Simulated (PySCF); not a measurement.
# CH4BF2OP: NMR shifts at several levels of theory, part 2 of 2

PySCF 2.14.0. Atoms count from 0. The steps go on from the part before.

## Step 9: NMR shieldings: wB97X-D/pcSseg-2

What the job is given:

```
{"job": {"kind": "nmr", "xc": "wB97X-D", "basis": "pcSseg-2", "pop": false}, "charge": 0, "multiplicity": 1}
F     -2.534876    -0.518808     0.529501
C     -1.360270     0.033616     0.841422
F     -1.221630     1.139866     0.091182
O     -0.378845    -0.875932     0.598938
B      0.688175    -0.839302    -0.250406
P      1.189845     0.558103    -1.453712
H     -1.360180     0.320488     1.906003
H      1.306065    -1.876329    -0.298871
H      1.128321     1.702272    -0.614811
H      2.592609     0.335674    -1.366304
```

Method: GIAO wB97X-D/pcSseg-2 NMR shielding, non-relativistic, gas phase.

Output:

```text
coarse grid: 9536 points
cycle   1  E = -681.5525589283  dE =  8.689e-01  |g| = 9.721e-01  |ddm| = 2.080e+00
cycle   2  E = -681.5423617064  dE =  1.020e-02  |g| = 1.091e+00  |ddm| = 8.012e-01
cycle   3  E = -681.7153671563  dE = -1.730e-01  |g| = 5.026e-02  |ddm| = 3.989e-01
cycle   4  E = -681.7159194689  dE = -5.523e-04  |g| = 2.531e-02  |ddm| = 5.345e-02
cycle   5  E = -681.7160520134  dE = -1.325e-04  |g| = 9.185e-03  |ddm| = 2.098e-02
cycle   6  E = -681.7160670098  dE = -1.500e-05  |g| = 3.398e-03  |ddm| = 6.499e-03
cycle   7  E = -681.7160693712  dE = -2.361e-06  |g| = 5.709e-04  |ddm| = 2.936e-03
final grid: 90248 points
cycle   8  E = -681.7178794773  dE = -1.731e-04  |g| = 1.059e-02  |ddm| = 4.136e-02
cycle   9  E = -681.7178777425  dE =  1.735e-06  |g| = 1.151e-02  |ddm| = 8.397e-03
cycle  10  E = -681.7178946881  dE = -1.695e-05  |g| = 8.903e-04  |ddm| = 3.873e-03
cycle  11  E = -681.7178948293  dE = -1.412e-07  |g| = 4.505e-04  |ddm| = 7.668e-04
cycle  12  E = -681.7178948685  dE = -3.917e-08  |g| = 1.073e-04  |ddm| = 3.120e-04
cycle  13  E = -681.7178948713  dE = -2.765e-09  |g| = 3.357e-05  |ddm| = 1.026e-04
cycle  14  E = -681.7178948718  dE = -5.602e-10  |g| = 8.147e-06  |ddm| = 6.347e-05
converged SCF energy = -681.7178948718

GIAO shielding tensors (ppm)
atom      isotropic    diamagn.    paramagn.     s11        s22        s33       span
  0 F      264.881     466.031    -201.150    178.011    276.273    340.358    162.347
  1 C       60.422     237.010    -176.587     41.632     64.113     75.522     33.890
  2 F      275.091     474.965    -199.874    200.754    296.551    327.966    127.212
  3 O       85.942     392.539    -306.597    -48.352     65.148    241.031    289.383
  4 B       42.122     194.801    -152.679    -38.176     59.820    104.723    142.899
  5 P      514.444     967.145    -452.701    451.918    506.873    584.541    132.623
  6 H       24.737      27.755      -3.018     22.355     22.781     29.076      6.721
  7 H       25.254      29.194      -3.940     22.522     24.036     29.202      6.679
  8 H       28.470      30.407      -1.937     23.299     28.279     33.833     10.534
  9 H       28.884      29.326      -0.442     24.447     26.420     35.785     11.338
```

Wall time 49 s (1 thread of Arm Neoverse V1, shared host); peak memory 1.2 GiB.

In short: δ C1 124.0, F0 -83.6, O3 240.9, B4 57.8, H6 6.62, H7 6.10 ppm (means over like atoms).

## Step 10: Nuclear shieldings: LC-wPBE/pcSseg-2

Settings changed since step 9:

```diff
@@ -1,2 +1,2 @@
-{"job": {"kind": "nmr", "xc": "wB97X-D", "basis": "pcSseg-2", "pop": false}, "charge": 0, "multiplicity": 1}
+{"job": {"kind": "nmr", "xc": "LC-wPBE", "basis": "pcSseg-2", "pop": false}, "charge": 0, "multiplicity": 1}
 F     -2.534876    -0.518808     0.529501
```

With the program's defaults for keys left out, this is: GIAO LC-wPBE/pcSseg-2 NMR shielding, non-relativistic, gas phase.

Output:

```text
coarse grid: 9536 points
cycle   1  E = -681.3400637635  dE =  9.249e-01  |g| = 9.956e-01  |ddm| = 2.075e+00
cycle   2  E = -681.3622515514  dE = -2.219e-02  |g| = 1.045e+00  |ddm| = 7.710e-01
cycle   3  E = -681.5164640545  dE = -1.542e-01  |g| = 5.905e-02  |ddm| = 3.672e-01
cycle   4  E = -681.5173596062  dE = -8.956e-04  |g| = 2.410e-02  |ddm| = 6.068e-02
cycle   5  E = -681.5175278762  dE = -1.683e-04  |g| = 6.688e-03  |ddm| = 2.596e-02
cycle   6  E = -681.5175406915  dE = -1.282e-05  |g| = 3.312e-03  |ddm| = 7.764e-03
cycle   7  E = -681.5175442805  dE = -3.589e-06  |g| = 1.104e-03  |ddm| = 3.407e-03
final grid: 90248 points
cycle   8  E = -681.5231675766  dE = -1.524e-04  |g| = 1.119e-02  |ddm| = 3.686e-02
cycle   9  E = -681.5231678280  dE = -2.514e-07  |g| = 1.133e-02  |ddm| = 7.478e-03
cycle  10  E = -681.5231832814  dE = -1.545e-05  |g| = 8.861e-04  |ddm| = 3.664e-03
cycle  11  E = -681.5231833574  dE = -7.601e-08  |g| = 3.216e-04  |ddm| = 5.520e-04
cycle  12  E = -681.5231833730  dE = -1.558e-08  |g| = 1.349e-04  |ddm| = 2.099e-04
cycle  13  E = -681.5231833762  dE = -3.188e-09  |g| = 2.118e-05  |ddm| = 7.714e-05
cycle  14  E = -681.5231833765  dE = -2.626e-10  |g| = 6.332e-06  |ddm| = 4.940e-05
converged SCF energy = -681.5231833765

GIAO shielding tensors (ppm)
atom      isotropic    diamagn.    paramagn.     s11        s22        s33       span
  0 F      269.331     465.704    -196.373    182.414    284.172    341.407    158.993
  1 C       61.597     236.149    -174.552     41.822     65.043     77.926     36.104
  2 F      278.829     474.821    -195.992    204.543    303.100    328.843    124.300
  3 O       89.527     391.773    -302.246    -47.734     68.336    247.979    295.713
  4 B       37.435     194.453    -157.019    -49.483     54.860    106.928    156.410
  5 P      520.883     966.677    -445.794    458.640    511.674    592.335    133.695
  6 H       24.678      28.088      -3.410     22.233     22.716     29.085      6.852
  7 H       25.133      29.342      -4.209     22.374     23.907     29.119      6.745
  8 H       28.422      30.268      -1.846     23.165     28.223     33.878     10.713
  9 H       28.801      29.328      -0.527     24.319     26.298     35.786     11.467
```

Wall time 59 s (1 thread of Arm Neoverse V1, shared host); peak memory 1.1 GiB.

Key values: δ C1 126.7, F0 -70.4, O3 243.1, B4 61.5, H6 6.64, H7 6.18 ppm (means over like atoms).

## Step 11: Nuclear shieldings: PBE0/6-31G

Settings changed since step 10:

```diff
@@ -1,2 +1,2 @@
-{"job": {"kind": "nmr", "xc": "LC-wPBE", "basis": "pcSseg-2", "pop": false}, "charge": 0, "multiplicity": 1}
+{"job": {"kind": "nmr", "xc": "PBE0", "basis": "6-31G", "pop": true}, "charge": 0, "multiplicity": 1}
 F     -2.534876    -0.518808     0.529501
```

Level: GIAO PBE0/6-31G NMR shielding, non-relativistic, gas phase.

Output:

```text
coarse grid: 9536 points
cycle   1  E = -680.9040634300  dE =  9.469e-01  |g| = 8.322e-01  |ddm| = 2.974e+00
cycle   2  E = -680.7923591688  dE =  1.117e-01  |g| = 1.191e+00  |ddm| = 1.493e+00
cycle   3  E = -681.0464744497  dE = -2.541e-01  |g| = 5.119e-02  |ddm| = 8.268e-01
cycle   4  E = -681.0468948724  dE = -4.204e-04  |g| = 3.807e-02  |ddm| = 8.855e-02
cycle   5  E = -681.0471777822  dE = -2.829e-04  |g| = 7.992e-03  |ddm| = 3.379e-02
cycle   6  E = -681.0471918813  dE = -1.410e-05  |g| = 8.956e-04  |ddm| = 8.969e-03
cycle   7  E = -681.0471920532  dE = -1.719e-07  |g| = 4.268e-04  |ddm| = 1.560e-03
final grid: 90248 points
cycle   8  E = -681.0201347155  dE = -1.131e-05  |g| = 7.120e-03  |ddm| = 1.762e-02
cycle   9  E = -681.0201288713  dE =  5.844e-06  |g| = 9.234e-03  |ddm| = 1.262e-02
cycle  10  E = -681.0201458080  dE = -1.694e-05  |g| = 5.103e-04  |ddm| = 6.871e-03
cycle  11  E = -681.0201458802  dE = -7.216e-08  |g| = 1.399e-04  |ddm| = 7.621e-04
cycle  12  E = -681.0201458842  dE = -4.005e-09  |g| = 7.544e-05  |ddm| = 1.989e-04
cycle  13  E = -681.0201458851  dE = -9.368e-10  |g| = 9.107e-06  |ddm| = 5.362e-05
converged SCF energy = -681.0201458851

GIAO shielding tensors (ppm)
atom      isotropic    diamagn.    paramagn.     s11        s22        s33       span
  0 F      270.742     469.875    -199.133    190.331    281.804    340.091    149.760
  1 C       81.944     235.961    -154.017     63.044     85.626     97.164     34.121
  2 F      288.232     476.182    -187.950    216.083    303.602    345.012    128.929
  3 O       95.726     400.997    -305.272    -46.365     86.457    247.085    293.450
  4 B       61.575     195.912    -134.337    -14.911     80.421    119.214    134.125
  5 P      580.150     967.965    -387.815    523.901    570.997    645.552    121.652
  6 H       25.818      26.515      -0.697     23.005     23.144     31.305      8.300
  7 H       25.507      29.582      -4.076     23.141     24.066     29.314      6.173
  8 H       29.785      30.202      -0.417     24.322     28.980     36.054     11.732
  9 H       30.110      30.011       0.099     25.334     27.581     37.415     12.081
```

It took 6 s on 1 thread of Arm Neoverse V1, shared host; peak memory 0.51 GiB.

In short: δ C1 117.6, F0 -102.1, O3 222.8, B4 51.6, H7 7.11, H6 6.79 ppm (means over like atoms).

## Step 12: NMR shieldings: PBE0/STO-3G

Settings changed since step 11:

```diff
@@ -1,2 +1,2 @@
-{"job": {"kind": "nmr", "xc": "PBE0", "basis": "6-31G", "pop": true}, "charge": 0, "multiplicity": 1}
+{"job": {"kind": "nmr", "xc": "PBE0", "basis": "STO-3G", "pop": true}, "charge": 0, "multiplicity": 1}
 F     -2.534876    -0.518808     0.529501
```

Method: GIAO PBE0/STO-3G NMR shielding, non-relativistic, gas phase.

Output:

```text
coarse grid: 9536 points
cycle   1  E = -672.5169735115  dE =  7.642e-01  |g| = 7.258e-01  |ddm| = 3.950e+00
cycle   2  E = -672.5334909918  dE = -1.652e-02  |g| = 7.455e-01  |ddm| = 1.825e+00
cycle   3  E = -672.6876454760  dE = -1.542e-01  |g| = 8.184e-02  |ddm| = 9.009e-01
cycle   4  E = -672.6895851204  dE = -1.940e-03  |g| = 2.085e-02  |ddm| = 1.270e-01
cycle   5  E = -672.6897118779  dE = -1.268e-04  |g| = 3.439e-03  |ddm| = 3.038e-02
cycle   6  E = -672.6897169281  dE = -5.050e-06  |g| = 6.095e-04  |ddm| = 7.433e-03
final grid: 90248 points
cycle   7  E = -672.6424755350  dE = -4.563e-06  |g| = 5.857e-03  |ddm| = 1.572e-02
cycle   8  E = -672.6424722505  dE =  3.285e-06  |g| = 6.758e-03  |ddm| = 1.546e-02
cycle   9  E = -672.6424859000  dE = -1.365e-05  |g| = 7.269e-04  |ddm| = 8.485e-03
cycle  10  E = -672.6424860667  dE = -1.667e-07  |g| = 3.642e-05  |ddm| = 1.021e-03
cycle  11  E = -672.6424860673  dE = -5.975e-10  |g| = 1.432e-05  |ddm| = 1.026e-04
converged SCF energy = -672.6424860673

GIAO shielding tensors (ppm)
atom      isotropic    diamagn.    paramagn.     s11        s22        s33       span
  0 F      395.488     452.872     -57.383    355.527    390.636    440.301     84.774
  1 C      140.495     252.357    -111.862    109.231    148.846    163.409     54.178
  2 F      401.085     457.507     -56.422    365.461    398.111    439.682     74.222
  3 O      217.840     378.479    -160.639     -0.460    244.427    409.553    410.013
  4 B       69.893     200.841    -130.948     -3.547     81.353    131.874    135.421
  5 P      683.231     955.523    -272.293    639.427    697.630    712.636     73.209
  6 H       28.279      29.264      -0.985     25.013     25.572     34.251      9.239
  7 H       26.725      31.232      -4.507     23.927     25.937     30.312      6.385
  8 H       31.804      32.415      -0.611     26.356     30.997     38.060     11.704
  9 H       31.469      30.805       0.664     26.506     29.090     38.809     12.303
```

Run time: 3 s. Hardware: 1 thread of Arm Neoverse V1, shared host; peak memory 0.52 GiB.

This run: δ C1 94.2, F0 -93.9, O3 123.9, B4 58.9, H7 5.88, H6 4.33 ppm (means over like atoms).

## Step 13: Run by run: NMR shifts

Shifts (ppm) of some atoms, chosen among heavy atoms and hydrogens apart, means over like atoms, with basis size and wall time:

| run | C1 | H6 | H8 | F0 | O3 | B4 | P5 | functions | time |
| --- | --- | --- | --- | --- | --- | --- | --- | --- | --- |
| PBE0/pcSseg-2 | 124.2 | 6.69 | 2.75 | -89.6 | 251.6 | 59.0 | -219.0 | 279 | 35 s |
| mPW1PW91/pcSseg-2 | 124.2 | 6.68 | 2.73 | -89.3 | 249.5 | 58.9 | -216.9 | 279 | 34 s |
| WP04/pcSseg-2 | 127.0 | 6.66 | 2.36 | -90.8 | 228.0 | 60.3 | -180.0 | 279 | 35 s |
| B97-2/pcSseg-2 | 122.8 | 6.68 | 2.69 | -90.3 | 242.5 | 56.5 | -213.0 | 279 | 35 s |
| BHandHLYP/pcSseg-2 | 119.2 | 6.47 | 2.60 | -76.7 | 232.4 | 60.9 | -206.6 | 279 | 34 s |
| CAM-B3LYP/pcSseg-2 | 125.5 | 6.72 | 2.67 | -79.9 | 251.7 | 61.8 | -216.0 | 279 | 48 s |
| wB97X-D/pcSseg-2 | 124.0 | 6.62 | 2.68 | -83.6 | 240.9 | 57.8 | -221.4 | 279 | 49 s |
| LC-wPBE/pcSseg-2 | 126.7 | 6.64 | 2.71 | -70.4 | 243.1 | 61.5 | -229.0 | 279 | 59 s |
| PBE0/6-31G | 117.6 | 6.79 | 2.66 | -102.1 | 222.8 | 51.6 | -215.8 | 66 | 6 s |
| PBE0/STO-3G | 94.2 | 4.33 | 0.97 | -93.9 | 123.9 | 58.9 | 21.4 | 38 | 3 s |

## Step 14: What came out

The summary covers parts 1 to 2.

```
                                                                 quantity                                             value
                                                              point group                                                C1
                                     rotational constants (main isotopes)                              6.12, 1.66, 1.41 GHz
                                   ¹³C shifts against TMS (PBE0/pcSseg-2)                                         124.2 ppm
   ¹H shifts against TMS (PBE0/pcSseg-2, means over atoms taken as alike)                              6.69, 6.26, 2.75 ppm
¹⁹F shifts against CFCl3 (PBE0/pcSseg-2, means over atoms taken as alike)                                         -89.6 ppm
                                   ¹⁷O shifts against H2O (PBE0/pcSseg-2)                                         251.6 ppm
                              ¹¹B shifts against BF3·OEt2 (PBE0/pcSseg-2)                                          59.0 ppm
                                 ³¹P shifts against H3PO4 (PBE0/pcSseg-2)                                        -219.0 ppm
                           range of the shift of P5 (minimal bases aside)                              -229.0 to -180.0 ppm
                                            property runs in this session  10, of which 0 failed and 1 gave unsound results
```

In words: Single values in the summary come from the first sound run of each kind (PBE0/pcSseg-2), which need not be the best level. The start of the PBE0/def2-SVP relaxation was shaken at random by about 0.01 Å, so part of the energy gained, and of the first lengths quoted, undoes that. Over 6 steps the energy fell by 0.121 eV; of the close pairs, O3–B4 changed most, 1.322 to 1.364 Å. No frequency check was run at this level, so the end point may be a saddle. H6 (hydrogen on an sp3 CH bonded to 2 F and O) lies farthest downfield among hydrogen, at 6.69 ppm; its carbon carries F and O, which withdraws density. At PBE0/pcSseg-2: Shielding is most anisotropic at O3 (span 300 ppm, paramagnetic term -317 ppm). Leaving out the minimal-basis runs, which are unusable for shieldings: In ppm, P5 moves most: its shift spreads over 49.0 ppm, from -229.0 (LC-wPBE/pcSseg-2) to -180.0 (WP04/pcSseg-2).
